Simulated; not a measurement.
# Ga2SbN: phonon spectrum, part 4 of 4

The task, for Ga2SbN: find the equilibrium cell, relax to small forces and stress and compute the phonon dispersion and the harmonic thermodynamics.

DFT PBE, scalar-relativistic, plane waves, PAW. Earlier steps stand in the parts before. This is a trial structure built by rule; it need not be a known or stable form of this composition.

### 7 Phonons on a q mesh

File input.yaml:

```yaml
crystal:
  lattice:
    - [3.6876415137, 0.0, 0.0]
    - [-1.8438207569, 3.1935912309, 0.0]
    - [0.0, 0.0, 6.735920738]
  atoms:
    - { symbol: Ga, position: [0.3333333333, 0.6666666667, 0.0822310816] }
    - { symbol: Ga, position: [0.6666666667, 0.3333333333, 0.4386767514] }
    - { symbol: Sb, position: [0.6666666667, 0.3333333333, 0.8566734486] }
    - { symbol: "N", position: [0.3333333333, 0.6666666667, 0.3724187186] }
basis:
  ecutwfc: 420
kpoints:
  mp_grid: { grid: [12, 12, 6] }
hamiltonian:
  xc: pbe
scf:
  occupations: { method: fermi_dirac, width: 0.15 }
output:
  eigenvalues: true
phonons:
  method: dfpt
  eigenvectors: true
  qmesh: [3, 3, 2]
  temperatures: { t_max: 1000, t_step: 100 }
  qpath:
    path:
      - [[0.0, 0.0, 0.0], [0.5, 0.0, 0.0], [0.33333333, 0.33333333, 0.0], [0.0, 0.0, 0.0], [0.0, 0.0, 0.5], [0.5, 0.0, 0.5], [0.33333333, 0.33333333, 0.5], [0.0, 0.0, 0.5]]
      - [[0.5, 0.0, 0.5], [0.5, 0.0, 0.0]]
      - [[0.33333333, 0.33333333, 0.5], [0.33333333, 0.33333333, 0.0]]
    npoints: 8
```

Run with:

```console
dft run input.yaml --threads 4 --pin off --max-ram 12288MiB --backend cpu --events-out ev --progress --plain --runs-dir out
```

What it wrote, cut to the lines that bear on the results:

```text
Warning: phonons: the dynamical matrix that this run interpolates holds no multipole term above the dipole-dipole one, and a site of this crystal is no centre of inversion, so its interpolated transverse optical and acoustic branches and sound speeds can stay off near Gamma, and the [...]
Warning: RAYON_NUM_THREADS=4 ignored (pool sized by the plan → 4); use --threads N
band count auto-derived: 29 (N_el = 46.0; filled up to band 23; 28 by the electrons, moments and atoms)
[...]
Pseudopotentials: kind: paw
Pseudopotential: Ga, paw, valence charge 13, recommended cutoff 420 eV (normal), Ga.paw
[...]
  sum rule: each row above includes the acoustic sum rule's correction from the zone centre's row sums; it moved no ω² by more than (2.30 cm⁻¹)²
  mesh force constants: q→R imaginary residual 1.21e-16; ASR residual 2.713e-4 → 0.000e0 eV/Å²; symmetrization residual 1.243e-14 eV/Å²
  interpolated dispersion: 75 rows × 12 modes
  density of states and harmonic sums: on the 21×21×10 q-mesh, interpolated from the force constants of a 3×3×2 supercell (no non-analytic term)
  largest difference from the sums on the solved wave vectors: F 7.12e-2 eV, S 9.50e-5 and C_V 2.38e-5 eV/K
[...]
```

It took 10 min on 4 threads of Intel Xeon 6975P-C (Granite Rapids), shared host; peak memory 2.9 GiB.

From phbands.tsv, interpolated from the 3×3×2 mesh, the frequencies at the labelled points (cm⁻¹; i: imaginary):

```
point                                    frequencies
    M   33 65 76 102 127 142 188 191 202 247 283 515
    K  22i 58 72 107 122 153 156 191 194 210 319 515
    A     22 22 58 58 92 113 175 175 223 289 289 511
    L   33 36 76 104 135 150 186 190 214 253 278 510
    H   52 58 59 120 137 163 177 196 197 214 294 512
```

Phonon density of states in bins of 20 cm⁻¹:

| bin centre (cm⁻¹) | share of modes (%) |
| --- | --- |
| -20 | 0.0 |
| 0 | 0.1 |
| 20 | 4.2 |
| 40 | 9.5 |
| 60 | 8.4 |
| 80 | 7.2 |
| 100 | 6.1 |
| 120 | 3.2 |
| 140 | 9.1 |
| 160 | 2.5 |
| 180 | 13.8 |
| 200 | 8.8 |
| 220 | 4.7 |
| 240 | 1.8 |
| 260 | 1.9 |
| 280 | 4.1 |
| 300 | 5.8 |
| 320 | 0.4 |
| 340 | 0.0 |
| 360 | 0.0 |
| 380 | 0.0 |
| 400 | 0.0 |
| 420 | 0.0 |
| 440 | 0.0 |
| 460 | 0.0 |
| 480 | 0.0 |
| 500 | 1.7 |
| 520 | 6.6 |

With imaginary modes the harmonic sums leave part of the spectrum out, so they are not quoted.

### 8 Results

What follows sums up all 4 parts. Changes of volume or cell count from the first structure of part 1.

```
                                                               quantity                                                                       value
                                                           relaxed cell  a = 3.688 Å, b = 3.688 Å, c = 6.736 Å, α = 90.00°, β = 90.00°, γ = 120.00°
                                                   space group (0.01 Å)                                                              P3m1 (No. 156)
                                                                 volume                                                               19.83 Å³/atom
formation energy (elements from runs with the same settings, not shown)                                                               +0.21 eV/atom
                                        highest frequency on the q mesh                                                                    515 cm⁻¹
                                              lowest mode on the q mesh                                       22i cm⁻¹ at q = (0.333, 0.333, 0.000)
                step 5, run with preconditioner kerker (against step 4)                                                                0.0 meV/atom
```

In words: The relaxed volume is 24.9 % larger than at the start. The shape changed too: the edges of the input's cell moved by +3.6, +3.6, +16.4 %. The structure is dynamically unstable: at q = (0.33, 0.33, 0.00) a mode is imaginary, 22i cm⁻¹, so a larger cell with that distortion lies lower. The runs treat Sb without spin-orbit coupling. In a metal such response values depend on mesh and smearing, which were not converged here.
